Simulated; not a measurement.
# SiO: a trial structure relaxed, part 2 of 3

The task: take a trial cell of SiO to zero force and stress.

DFT PBE, scalar-relativistic, plane waves, PAW. The steps go on from the part before.

**4. Coarse relaxation**

input.yaml

```yaml
crystal:
  lattice:
    - [0.0, 2.32430546, 2.32430546]
    - [2.32430546, 0.0, 2.32430546]
    - [2.32430546, 2.32430546, 0.0]
  atoms:
    - { symbol: Si, position: [0.0, 0.0, 0.0] }
    - { symbol: O, position: [0.75, 0.75, 0.75] }
basis:
  ecutwfc: 420
kpoints:
  mp_grid: { grid: [6, 6, 6] }
hamiltonian:
  xc: pbe
scf:
  occupations: { method: gaussian, width: 0.1 }
  lower_state_search: "off"
output:
  forces: true
  stress: true
  eigenvalues: true
relax:
  adjacent_minimum: "off"
  f_tol: 0.04
  max_steps: 70
  cell: { stress_tol: 0.4 }
```

Run with:

```sh
$ dft run input.yaml --threads 1 --pin off --max-ram 2048MiB --backend cpu --events-out ev --progress --plain --runs-dir out
```

The log of the run:

```text
Warning: RAYON_NUM_THREADS=1 ignored (pool sized by the plan → 1); use --threads N
Engine: dft, x86_64-unknown-linux-gnu
Pseudopotentials: kind: paw
Pseudopotential: Si, paw, valence charge 4, recommended cutoff 420 eV (normal), Si.paw
Pseudopotential: O, paw, valence charge 6, recommended cutoff 420 eV (normal), O.paw
Functional definition: PBE
  parameter kappa = 0.804
  parameter beta = 0.06672455060314922
  exchange = pbe_x(kappa = kappa, mu = beta*pi^2/3)
  correlation = pbe_c(beta = beta)
Crystal: 2 atoms, lattice volume = 25.114 Å³
Basis set: ecut = 420 eV, 531 PW (Γ), exchange–correlation on 48×48×48 points (8 copies of the dense FFT grid, shifted against one another)
Bands: 9, of which v1, the nominal top of the filled ones, is band 5 counted from 1 (4 counted from 0)
Symmetry: 24 space group operations
Space group: F-43m (ITA 216), of the structure as read, at distance tolerance 2.9e-5 Å
k-points: 16 of 216 (time reversal used)
Non-local potential: Si, projectors of the file, l = 0: 2, l = 1: 2, l = 2: 2
Non-local potential: O, projectors of the file, l = 0: 2, l = 1: 2, l = 2: 1
PAW form: soft (Blöchl's): semilocal exchange-correlation on the pseudo side does not see the compensation charge
PAW one-centre angular grid: Si, 110 points (default); XC on 64 Gauss nodes
PAW one-centre angular grid: O, 110 points (default); XC on 64 Gauss nodes
Initial density: superposition of atomic densities (neutral atoms: chi_scale 0, normalization atom), corrected by the library's trained network
Initial wavefunctions: pseudopotential atomic-orbital guess
Functional: x = pbe(κ = 0.804, μ = 0.2195149727645171), c = pbe(β = 0.06672455060314922)
SCF iter   1: F=—  HF=-1201.258955 eV  |F-HF|=—  |Δ(HF+E_count)|=         —  Δρ=1.34e-2  dr2=5.81e-2  ethr=1.77e-3  ⟨swp⟩=5.6  Hψ=1048  notcnv=0
preconditioner: auto → none  [insulator: Δε(μ)=0.240 eV  Ē_g=13.990 eV  σ=0.100 eV  W_gap=0.68  n_scr=0 (ndim 8)  ℏωp=23.4 eV  f_vac=0.000  D(μ)=0.64/eV (n_scr^D=0)  ε∞_Penn≈3.8]
SCF iter   2: F=—  HF=-1201.248467 eV  |F-HF|=—  |Δ(HF+E_count)|=   1.05e-2  Δρ=5.20e-3  dr2=9.18e-3  ethr=5.81e-4  ⟨swp⟩=1.0  Hψ=272  notcnv=0
SCF iter   3: F=—  HF=-1201.246871 eV  |F-HF|=—  |Δ(HF+E_count)|=   1.60e-3  Δρ=4.83e-4  dr2=6.21e-5  ethr=9.18e-5  ⟨swp⟩=1.8  Hψ=181  notcnv=0
SCF iter   4: F=—  HF=-1201.246900 eV  |F-HF|=—  |Δ(HF+E_count)|=   2.89e-5  Δρ=8.47e-5  dr2=1.62e-6  ethr=6.21e-7  ⟨swp⟩=2.8  Hψ=226  notcnv=0
iter 5 did not close the SCF: its close was put off for the readings that it lacked (scf_convergence_deferred on its scf_iter line)
SCF iter   5: F=-1201.246901 eV  HF=-1201.246901 eV  |F-HF|=1.29e-8  |Δ(HF+E_count)|=   1.62e-6  Δρ=1.20e-5  dr2=2.57e-8  ethr=1.62e-8  ⟨swp⟩=2.1  Hψ=208  notcnv=0
SCF iter   6: F=-1201.246901 eV  HF=-1201.246901 eV  |F-HF|=2.50e-11  |Δ(HF+E_count)|=   2.85e-9  Δρ=6.94e-7  dr2=6.71e-11  ethr=2.57e-10  ⟨swp⟩=2.2  Hψ=546  notcnv=0
SCF 1 converged in 6 iterations: F = -1201.246901 eV  dr2 = 6.71e-11
relax step   1: F+E_penalty+E_count = -1201.24690130 eV  Δ(F+E_penalty+E_count) = +0.000e0 eV  max|allowed force component| = 1.184e-15 eV/Å  Δτ_max = 0.0000 Å  P = +10.487 GPa  Ω = 25.114 Å³  (6 SCF iters, dr2 threshold 1.00e-7 eV, accepted)
Crystal: 2 atoms, lattice volume = 26.215 Å³
Initial density: handed on by an earlier stage of this run
Initial wavefunctions: those handed on with the density
iter 1 solved again at ethr=2.49e-5 eV; its pass at ethr=3.10e-3 eV (dr2=2.49e-3 eV) is discarded
SCF iter   1: F=—  HF=-1201.301663 eV  |F-HF|=—  |Δ(HF+E_count)|=         —  Δρ=3.38e-3  dr2=2.24e-3  ethr=2.49e-5  ⟨swp⟩=1.1  Hψ=1184  notcnv=0
preconditioner: auto → none  [insulator: Δε(μ)=0.315 eV  Ē_g=13.721 eV  σ=0.100 eV  W_gap=0.63  n_scr=8 (ndim 8)  ℏωp=22.9 eV  f_vac=0.000  D(μ)=0.61/eV (n_scr^D=0)  ε∞_Penn≈3.8]
SCF iter   2: F=—  HF=-1201.301409 eV  |F-HF|=—  |Δ(HF+E_count)|=   2.55e-4  Δρ=1.29e-3  dr2=3.72e-4  ethr=2.24e-5  ⟨swp⟩=1.0  Hψ=144  notcnv=0
SCF iter   3: F=—  HF=-1201.301413 eV  |F-HF|=—  |Δ(HF+E_count)|=   4.22e-6  Δρ=1.29e-4  dr2=3.56e-6  ethr=3.72e-6  ⟨swp⟩=1.8  Hψ=188  notcnv=0
SCF iter   4: F=—  HF=-1201.301419 eV  |F-HF|=—  |Δ(HF+E_count)|=   6.32e-6  Δρ=1.51e-5  dr2=5.04e-8  ethr=3.56e-8  ⟨swp⟩=2.0  Hψ=212  notcnv=0
iter 5 did not close the SCF: its close was put off for the readings that it lacked (scf_convergence_deferred on its scf_iter line)
SCF iter   5: F=-1201.301419 eV  HF=-1201.301419 eV  |F-HF|=8.48e-11  |Δ(HF+E_count)|=   1.29e-8  Δρ=1.39e-6  dr2=2.57e-10  ethr=5.04e-10  ⟨swp⟩=2.4  Hψ=217  notcnv=0
SCF iter   6: F=-1201.301419 eV  HF=-1201.301419 eV  |F-HF|=2.27e-12  |Δ(HF+E_count)|=  1.41e-10  Δρ=8.21e-8  dr2=1.19e-12  ethr=2.57e-12  ⟨swp⟩=1.1  Hψ=424  notcnv=0
SCF 2 converged in 6 iterations: F = -1201.301419 eV  dr2 = 1.19e-12
relax step   2: F+E_penalty+E_count = -1201.30141944 eV  Δ(F+E_penalty+E_count) = -5.452e-2 eV  max|allowed force component| = 8.882e-16 eV/Å  Δτ_max = 0.0000 Å  P = +6.280 GPa  Ω = 26.215 Å³  energy of the carried Pulay correction = -3.010e-3 eV  (6 SCF iters, dr2 threshold 2.00e-7 eV, accepted)
Crystal: 2 atoms, lattice volume = 28.051 Å³
Basis set: ecut = 420 eV, 537 PW (Γ), exchange–correlation on 48×48×48 points (8 copies of the dense FFT grid, shifted against one another)
iter 1 solved again at ethr=4.80e-5 eV; its pass at ethr=3.10e-3 eV (dr2=4.80e-3 eV) is discarded
SCF iter   1: F=—  HF=-1201.332604 eV  |F-HF|=—  |Δ(HF+E_count)|=         —  Δρ=4.85e-3  dr2=4.64e-3  ethr=4.80e-5  ⟨swp⟩=1.0  Hψ=1228  notcnv=0
preconditioner: auto → none  [insulator: Δε(μ)=0.359 eV  Ē_g=13.183 eV  σ=0.100 eV  W_gap=0.61  n_scr=8 (ndim 8)  ℏωp=22.2 eV  f_vac=0.000  D(μ)=0.64/eV (n_scr^D=0)  ε∞_Penn≈3.8]
SCF iter   2: F=—  HF=-1201.332179 eV  |F-HF|=—  |Δ(HF+E_count)|=   4.26e-4  Δρ=1.82e-3  dr2=7.50e-4  ethr=4.64e-5  ⟨swp⟩=1.0  Hψ=144  notcnv=0
SCF iter   3: F=—  HF=-1201.332242 eV  |F-HF|=—  |Δ(HF+E_count)|=   6.36e-5  Δρ=1.96e-4  dr2=9.80e-6  ethr=7.50e-6  ⟨swp⟩=1.9  Hψ=199  notcnv=0
SCF iter   4: F=—  HF=-1201.332250 eV  |F-HF|=—  |Δ(HF+E_count)|=   7.24e-6  Δρ=1.88e-5  dr2=9.48e-8  ethr=9.80e-8  ⟨swp⟩=1.9  Hψ=213  notcnv=0
iter 5 did not close the SCF: its close was put off for the readings that it lacked (scf_convergence_deferred on its scf_iter line)
SCF iter   5: F=-1201.332250 eV  HF=-1201.332250 eV  |F-HF|=4.29e-10  |Δ(HF+E_count)|=   4.08e-8  Δρ=2.15e-6  dr2=6.19e-10  ethr=9.48e-10  ⟨swp⟩=2.6  Hψ=217  notcnv=0
SCF iter   6: F=-1201.332250 eV  HF=-1201.332250 eV  |F-HF|=1.05e-11  |Δ(HF+E_count)|=  4.82e-10  Δρ=1.91e-7  dr2=7.84e-12  ethr=6.19e-12  ⟨swp⟩=1.4  Hψ=434  notcnv=0
SCF 3 converged in 6 iterations: F = -1201.332250 eV  dr2 = 7.84e-12
relax step   3: F+E_penalty+E_count = -1201.33224963 eV  Δ(F+E_penalty+E_count) = -3.083e-2 eV  max|allowed force component| = 9.992e-16 eV/Å  Δτ_max = 0.0000 Å  P = +0.278 GPa  Ω = 28.051 Å³  energy of the carried Pulay correction = -7.749e-3 eV  (6 SCF iters, dr2 threshold 2.00e-7 eV, accepted)
Initial wavefunctions: pseudopotential atomic-orbital guess (no wavefunctions were taken with the density)
iter 1 solved again at ethr=9.57e-7 eV; its pass at ethr=3.10e-3 eV (dr2=9.57e-5 eV) is discarded
SCF iter   1: F=—  HF=-1201.346573 eV  |F-HF|=—  |Δ(HF+E_count)|=         —  Δρ=1.08e-3  dr2=6.04e-5  ethr=9.57e-7  ⟨swp⟩=2.3  Hψ=1391  notcnv=0
preconditioner: auto → none  [insulator: Δε(μ)=0.359 eV  Ē_g=13.194 eV  σ=0.100 eV  W_gap=0.61  n_scr=8 (ndim 8)  ℏωp=22.2 eV  f_vac=0.000  D(μ)=0.64/eV (n_scr^D=0)  ε∞_Penn≈3.8]
SCF iter   2: F=—  HF=-1201.346659 eV  |F-HF|=—  |Δ(HF+E_count)|=   8.63e-5  Δρ=4.70e-4  dr2=7.62e-6  ethr=6.04e-7  ⟨swp⟩=2.2  Hψ=221  notcnv=0
SCF iter   3: F=—  HF=-1201.346694 eV  |F-HF|=—  |Δ(HF+E_count)|=   3.43e-5  Δρ=6.84e-5  dr2=1.66e-7  ethr=7.62e-8  ⟨swp⟩=2.0  Hψ=221  notcnv=0
SCF iter   4: F=—  HF=-1201.346694 eV  |F-HF|=—  |Δ(HF+E_count)|=   6.43e-7  Δρ=4.54e-6  dr2=1.72e-9  ethr=1.66e-9  ⟨swp⟩=2.0  Hψ=225  notcnv=0
iter 5 did not close the SCF: its close was put off for the readings that it lacked (scf_convergence_deferred on its scf_iter line)
SCF iter   5: F=-1201.346694 eV  HF=-1201.346694 eV  |F-HF|=1.57e-11  |Δ(HF+E_count)|=   3.16e-9  Δρ=4.00e-7  dr2=4.04e-11  ethr=1.72e-11  ⟨swp⟩=2.1  Hψ=212  notcnv=0
SCF iter   6: F=-1201.346694 eV  HF=-1201.346694 eV  |F-HF|=2.27e-13  |Δ(HF+E_count)|=  7.50e-12  Δρ=1.82e-8  dr2=7.24e-14  ethr=1.00e-12  ⟨swp⟩=2.1  Hψ=453  notcnv=0
SCF 4 converged in 6 iterations: F = -1201.346694 eV  dr2 = 7.24e-14
relax step   4: F+E_penalty+E_count = -1201.34669416 eV  Δ(F+E_penalty+E_count) = -1.444e-2 eV  max|allowed force component| = 7.031e-16 eV/Å  Δτ_max = 0.0000 Å  P = +1.083 GPa  Ω = 28.051 Å³  stress off target by 1.08e0 GPa  SCF on the basis re-selected at this cell (its energy is not comparable with the rows above)  (6 SCF iters)
basis re-selected at this cell: Δ(F+E_penalty+E_count) = -1.444e-2 eV, ΔP = +0.805 GPa vs the last step (what re-selecting the basis moved, of the pressure what is left beyond the Pulay correction that the steps carried, after the strain that the cell walked since its last selection, with what the two solves' SCF thresholds leave and, on support functions, any second-order correction that the steps lacked; it is no measure of the basis error at this ecutwfc). This SCF's stress stands 1.08e0 GPa from its target on what of the cell is left free (relax.cell.stress_tol is 4.00e-1 GPa) and its largest allowed force component is 7.03e-16 eV/Å (relax.f_tol is 4.00e-2 eV/Å): not within both, so this SCF does not close the relaxation
Crystal: 2 atoms, lattice volume = 28.408 Å³
iter 1 solved again at ethr=1.75e-6 eV; its pass at ethr=3.10e-3 eV (dr2=1.75e-4 eV) is discarded
SCF iter   1: F=—  HF=-1201.347435 eV  |F-HF|=—  |Δ(HF+E_count)|=         —  Δρ=7.75e-4  dr2=1.73e-4  ethr=1.75e-6  ⟨swp⟩=2.7  Hψ=1180  notcnv=0
preconditioner: auto → none  [insulator: Δε(μ)=0.370 eV  Ē_g=13.095 eV  σ=0.100 eV  W_gap=0.74  n_scr=8 (ndim 8)  ℏωp=22.0 eV  f_vac=0.000  D(μ)=0.64/eV (n_scr^D=0)  ε∞_Penn≈3.8]
SCF iter   2: F=—  HF=-1201.347436 eV  |F-HF|=—  |Δ(HF+E_count)|=   7.35e-7  Δρ=3.70e-4  dr2=3.91e-5  ethr=1.73e-6  ⟨swp⟩=1.0  Hψ=144  notcnv=0
iter 3 did not close the SCF: its close was put off for the readings that it lacked (scf_convergence_deferred on its scf_iter line)
SCF iter   3: F=-1201.347438 eV  HF=-1201.347438 eV  |F-HF|=5.42e-8  |Δ(HF+E_count)|=   2.82e-6  Δρ=2.25e-5  dr2=9.92e-8  ethr=3.91e-7  ⟨swp⟩=1.0  Hψ=144  notcnv=0
iter 4 did not close the SCF: its close was put off for the readings that it lacked (scf_convergence_deferred on its scf_iter line)
SCF iter   4: F=-1201.347439 eV  HF=-1201.347439 eV  |F-HF|=6.97e-10  |Δ(HF+E_count)|=   9.20e-8  Δρ=4.21e-6  dr2=3.69e-9  ethr=9.92e-10  ⟨swp⟩=2.2  Hψ=214  notcnv=0
iter 5 did not close the SCF: its close was put off for the readings that it lacked (scf_convergence_deferred on its scf_iter line)
SCF iter   5: F=-1201.347439 eV  HF=-1201.347439 eV  |F-HF|=3.00e-11  |Δ(HF+E_count)|=  3.54e-10  Δρ=4.79e-7  dr2=3.31e-11  ethr=3.69e-11  ⟨swp⟩=2.0  Hψ=206  notcnv=0
SCF iter   6: F=-1201.347439 eV  HF=-1201.347439 eV  |F-HF|=0.00e0  |Δ(HF+E_count)|=  2.48e-11  Δρ=3.99e-8  dr2=3.95e-13  ethr=1.00e-12  ⟨swp⟩=1.0  Hψ=396  notcnv=0
SCF 5 converged in 6 iterations: F = -1201.347439 eV  dr2 = 3.95e-13
relax step   5: F+E_penalty+E_count = -1201.34743853 eV  Δ(F+E_penalty+E_count) = -7.444e-4 eV  max|allowed force component| = 9.252e-16 eV/Å  Δτ_max = 0.0000 Å  P = +0.428 GPa  Ω = 28.408 Å³  energy of the carried Pulay correction = -9.225e-4 eV  (6 SCF iters, dr2 threshold 2.00e-7 eV, accepted)
Crystal: 2 atoms, lattice volume = 28.646 Å³
iter 1 solved again at ethr=6.88e-7 eV; its pass at ethr=3.10e-3 eV (dr2=6.88e-5 eV) is discarded
SCF iter   1: F=—  HF=-1201.347085 eV  |F-HF|=—  |Δ(HF+E_count)|=         —  Δρ=4.94e-4  dr2=6.77e-5  ethr=6.88e-7  ⟨swp⟩=2.9  Hψ=1156  notcnv=0
preconditioner: auto → none  [insulator: Δε(μ)=0.366 eV  Ē_g=13.030 eV  σ=0.100 eV  W_gap=0.80  n_scr=8 (ndim 8)  ℏωp=21.9 eV  f_vac=0.000  D(μ)=0.59/eV (n_scr^D=0)  ε∞_Penn≈3.8]
SCF iter   2: F=—  HF=-1201.347088 eV  |F-HF|=—  |Δ(HF+E_count)|=   2.99e-6  Δρ=2.34e-4  dr2=1.56e-5  ethr=6.77e-7  ⟨swp⟩=1.0  Hψ=144  notcnv=0
iter 3 did not close the SCF: its close was put off for the readings that it lacked (scf_convergence_deferred on its scf_iter line)
SCF iter   3: F=-1201.347089 eV  HF=-1201.347089 eV  |F-HF|=1.72e-8  |Δ(HF+E_count)|=   1.42e-6  Δρ=1.24e-5  dr2=3.42e-8  ethr=1.56e-7  ⟨swp⟩=1.0  Hψ=144  notcnv=0
iter 4 did not close the SCF: its close was put off for the readings that it lacked (scf_convergence_deferred on its scf_iter line)
SCF iter   4: F=-1201.347089 eV  HF=-1201.347089 eV  |F-HF|=4.68e-11  |Δ(HF+E_count)|=   2.01e-8  Δρ=1.89e-6  dr2=6.61e-10  ethr=3.42e-10  ⟨swp⟩=2.1  Hψ=214  notcnv=0
iter 5 did not close the SCF: its close was put off for the readings that it lacked (scf_convergence_deferred on its scf_iter line)
SCF iter   5: F=-1201.347089 eV  HF=-1201.347089 eV  |F-HF|=1.30e-11  |Δ(HF+E_count)|=  1.63e-10  Δρ=3.48e-7  dr2=2.63e-11  ethr=6.61e-12  ⟨swp⟩=2.1  Hψ=220  notcnv=0
SCF iter   6: F=-1201.347089 eV  HF=-1201.347089 eV  |F-HF|=9.09e-13  |Δ(HF+E_count)|=  9.09e-13  Δρ=5.76e-8  dr2=4.52e-13  ethr=1.00e-12  ⟨swp⟩=1.0  Hψ=352  notcnv=0
SCF 6 converged in 6 iterations: F = -1201.347089 eV  dr2 = 4.52e-13
relax step   6: F+E_penalty+E_count = -1201.34708912 eV  Δ(F+E_penalty+E_count) = +3.494e-4 eV  max|allowed force component| = 8.512e-16 eV/Å  Δτ_max = 0.0000 Å  P = -0.013 GPa  Ω = 28.646 Å³  energy of the carried Pulay correction = -1.586e-3 eV  (6 SCF iters, dr2 threshold 2.00e-7 eV, accepted)
iter 1 solved again at ethr=1.18e-7 eV; its pass at ethr=3.10e-3 eV (dr2=1.18e-5 eV) is discarded
SCF iter   1: F=—  HF=-1201.348736 eV  |F-HF|=—  |Δ(HF+E_count)|=         —  Δρ=1.77e-4  dr2=1.22e-6  ethr=1.18e-7  ⟨swp⟩=3.1  Hψ=1458  notcnv=0
SCF iter   2: F=—  HF=-1201.348763 eV  |F-HF|=—  |Δ(HF+E_count)|=   2.65e-5  Δρ=8.10e-5  dr2=1.73e-7  ethr=1.22e-8  ⟨swp⟩=2.1  Hψ=223  notcnv=0
SCF iter   3: F=—  HF=-1201.348771 eV  |F-HF|=—  |Δ(HF+E_count)|=   8.16e-6  Δρ=1.14e-5  dr2=3.61e-9  ethr=1.73e-9  ⟨swp⟩=2.0  Hψ=222  notcnv=0
iter 4 did not close the SCF: its close was put off for the readings that it lacked (scf_convergence_deferred on its scf_iter line)
SCF iter   4: F=-1201.348771 eV  HF=-1201.348771 eV  |F-HF|=1.60e-10  |Δ(HF+E_count)|=   1.67e-7  Δρ=6.76e-7  dr2=3.49e-11  ethr=3.61e-11  ⟨swp⟩=2.0  Hψ=225  notcnv=0
iter 5 did not close the SCF: its close was put off for the readings that it lacked (scf_convergence_deferred on its scf_iter line)
SCF iter   5: F=-1201.348771 eV  HF=-1201.348771 eV  |F-HF|=0.00e0  |Δ(HF+E_count)|=  1.64e-10  Δρ=7.95e-8  dr2=1.58e-12  ethr=1.00e-12  ⟨swp⟩=2.0  Hψ=222  notcnv=0
SCF iter   6: F=-1201.348771 eV  HF=-1201.348771 eV  |F-HF|=4.55e-13  |Δ(HF+E_count)|=  1.14e-12  Δρ=2.66e-9  dr2=9.40e-16  ethr=1.00e-12  ⟨swp⟩=1.0  Hψ=352  notcnv=0
SCF 7 converged in 6 iterations: F = -1201.348771 eV  dr2 = 9.40e-16
relax step   7: F+E_penalty+E_count = -1201.34877129 eV  Δ(F+E_penalty+E_count) = -1.682e-3 eV  max|allowed force component| = 9.622e-16 eV/Å  Δτ_max = 0.0000 Å  P = +0.014 GPa  Ω = 28.646 Å³  stress off target by 1.40e-2 GPa  SCF on the basis re-selected at this cell (its energy is not comparable with the rows above)  (6 SCF iters)
basis re-selected at this cell: Δ(F+E_penalty+E_count) = -1.682e-3 eV, ΔP = +0.027 GPa vs the last step (what re-selecting the basis moved, of the pressure what is left beyond the Pulay correction that the steps carried, after the strain that the cell walked since its last selection, with what the two solves' SCF thresholds leave and, on support functions, any second-order correction that the steps lacked; it is no measure of the basis error at this ecutwfc). This SCF's stress stands 1.40e-2 GPa from its target on what of the cell is left free (relax.cell.stress_tol is 4.00e-1 GPa) and its largest allowed force component is 9.62e-16 eV/Å (relax.f_tol is 4.00e-2 eV/Å): within both
SCF converged after 6 iterations
Free energy (F): -1201.348771 eV
Harris-Foulkes:  -1201.348771 eV  (|F-HF|=4.55e-13)
Internal energy: -1201.345797 eV  (E = F + TS)
E sigma→0 (E₀):  -1201.347284 eV
Entropy (-TS):   -0.002974 eV (-1.487 meV/atom)
Fermi energy:    7.420017 eV
--- Per-component energies (eV) ---
  E_band       = -12.587222
  E_kinetic    = 211.250852
  E_local      = -436.027754  (includes V_loc(G=0)·N_el)
  E_nonlocal   = 73.398963
  E_hartree    = 157.105212
  E_xc         = -128.130733
  E_vxc        = -139.628337  (∫ρ·V_xc dr)
  E_paw        = -668.476692  (= ΣΔE_a)
  E_vpaw       = -35.793669  (= ΣTr[D̂ρ^β])
  E_aug_tail   = 0.002299  (compensation charges beyond the density's cutoff)
  E_ewald      = -410.467945
  E_smearing   = -0.002974  (= −TS)
  E_closure    = -0.000000  (closes the sum)
  Σ components = -1201.348771   (vs F -1201.348771, Δ=0.00e0)
--- Forces (eV/Å), atoms counted from 1 ---
  atom   1  Si     0.00000000    -0.00000000    -0.00000000
  atom   2  O     -0.00000000     0.00000000     0.00000000
  max |Σ_I F_I| component: 7.40e-16 eV/Å
--- Stress (GPa, compression-positive) ---
        0.014042      -0.000000      -0.000000
       -0.000000       0.014042      -0.000000
       -0.000000      -0.000000       0.014042
  P = ⅓ Tr σ = 0.0140 GPa (0.140 kbar)
--- Band table (eV; the first three rows and the last of 16) ---
  k-point 0: bands = ["-13.5055", "1.3847", "2.0924", "2.0924", "2.0924", "11.1442", "11.1442", "11.1442", "17.8913"]
  k-point 1: bands = ["-13.3543", "-0.2284", "1.9797", "1.9797", "3.6375", "10.2941", "11.3190", "11.3190", "17.6478"]
  k-point 2: bands = ["-13.0271", "-1.7279", "1.7737", "1.7737", "4.7816", "9.4979", "11.4057", "11.4057", "17.2496"]
  k-point 15: bands = ["-12.6404", "-1.8310", "0.3663", "0.5468", "7.3596", "7.7519", "10.9855", "12.3549", "14.1883"]
--- Relaxed structure (5 steps of the walk, 5 accepted, 2 SCFs on fresh bases) ---
  F+E_penalty+E_count = -1201.34877129 eV   max|allowed force component| = 9.622e-16 eV/Å   (the final SCF, on the basis selected at the relaxed cell)
  cell:  # Å, volume = 28.6460 Å³
    - [3.719621584013781e-33, 2.4285359820201546, 2.4285359820201546]
    - [2.4285359820201546, -2.0789117894214002e-32, 2.4285359820201546]
    - [2.4285359820201546, 2.4285359820201546, -2.1553423699148345e-32]
  atoms:
    - { symbol: Si, position: [-4.590123632500146e-33, 5.36348782481307e-33, 5.684572065371561e-33] }
    - { symbol: O, position: [0.7500000000000001, 0.7500000000000001, 0.7500000000000001] }
```

Wall time 7.3 s (1 thread of Intel Xeon Platinum 8259CL at 2.50GHz (Skylake/Cascade Lake), shared host); peak memory 0.34 GiB.

The steps of the relaxation:

| step | E - E(step 1) (eV/cell) | largest force component (eV/Å) | pressure (GPa) | volume (Å³) |
| --- | --- | --- | --- | --- |
| 1 | 0.0000 | 0.0000 | 10.49 | 25.11 |
| 2 | -0.0545 | 0.0000 | 6.28 | 26.22 |
| 3 | -0.0853 | 0.0000 | 0.28 | 28.05 |
| 4 | -0.0998 | 0.0000 | 1.08 | 28.05 |
| 5 | -0.1005 | 0.0000 | 0.43 | 28.41 |
| 6 | -0.1002 | 0.0000 | -0.01 | 28.65 |
| 7 | -0.1019 | 0.0000 | 0.01 | 28.65 |

Step 1 is the start. Steps 4, 7 each repeat the geometry before them on a plane-wave basis chosen anew, so the energy can jump there without any move.

Lengths and angles in the start's conventional setting:

|  | before | after | change |
| --- | --- | --- | --- |
| a (Å) | 4.649 | 4.857 | +4.5 % |
| b (Å) | 4.649 | 4.857 | +4.5 % |
| c (Å) | 4.649 | 4.857 | +4.5 % |
| volume (Å³/atom) | 12.56 | 14.32 | +14.1 % |
| shortest distance (Å) | 2.013 | 2.103 | +4.5 % |
| space group (0.01 Å) | F-43m | F-43m | same |

Forces and stress were held to the start's 24 operations: a distortion of lower symmetry was not tested.

**5. Spin check on a coarse mesh**

input.yaml

```yaml
crystal:
  lattice:
    - [0.0, 2.428535982, 2.428535982]
    - [2.428535982, 0.0, 2.428535982]
    - [2.428535982, 2.428535982, 0.0]
  atoms:
    - { symbol: Si, position: [0.0, 0.0, 0.0] }
    - { symbol: O, position: [0.25, 0.25, 0.25], spin: 1.0 }
basis:
  ecutwfc: 420
kpoints:
  mp_grid: { grid: [6, 6, 6] }
hamiltonian:
  xc: pbe
scf:
  occupations: { method: gaussian, width: 0.1 }
  lower_state_search: "off"
output:
  forces: true
  stress: true
  eigenvalues: true
  populations: true
magnetization:
  spin_polarized: true
```

Run with:

```sh
$ dft run input.yaml --threads 1 --pin off --max-ram 2048MiB --backend cpu --events-out ev --progress --plain --runs-dir out
```

The log of the run, shortened:

```text
[...]
SCF converged after 17 iterations
Magnetization: -0.0000 μB (5.0000 up, 5.0000 down)
Absolute magnetization: 0.0000 μB (∫|ρ↑−ρ↓|, with the PAW one-centre terms)
Spin contamination: 0.0000 ħ² per cell (⟨S²⟩ above its minimum at these occupations)
Per-site moments (μB) at R_I (Å): [(-2.5193905601872215e-9, 0.8675592149468425), (7.833943657794869e-8, 0.8675592149468425)]
Free energy (F): -1201.348771 eV
[...]
        0.000000       0.014042       0.000000
       -0.000000       0.000000       0.014042
  P = ⅓ Tr σ = 0.0140 GPa (0.140 kbar)
--- Band table (eV; the first three rows and the last of 32) ---
  k-point 0 ↑: bands = ["-13.5055", "1.3847", "2.0924", "2.0924", "2.0924", "11.1442", "11.1442", "11.1442", "17.8913", "18.9644"]
[...]
--- Löwdin populations: 2 sites ---
  site symbol       q [e]    m [muB]
     0     Si      3.2931    -0.0000
     1      O      6.6085     0.0000
  spilling = 0.009847 (of n_electrons = 10.000000)
```

It took 3.4 s on 1 thread of Intel Xeon Platinum 8259CL at 2.50GHz (Skylake/Cascade Lake), shared host; peak memory 0.32 GiB.

By site:

| atom | Löwdin electrons |
| --- | --- |
| Si1 | 3.29 |
| O2 | 6.61 |

The same cell is solved with trial moments on O. The largest site moment that stays is 0.00 μB and the cell's total 0.00 μB. The workflow keeps spin only above 0.25 μB on a site, so the next run goes without spin.

[end of part 2 of 3]
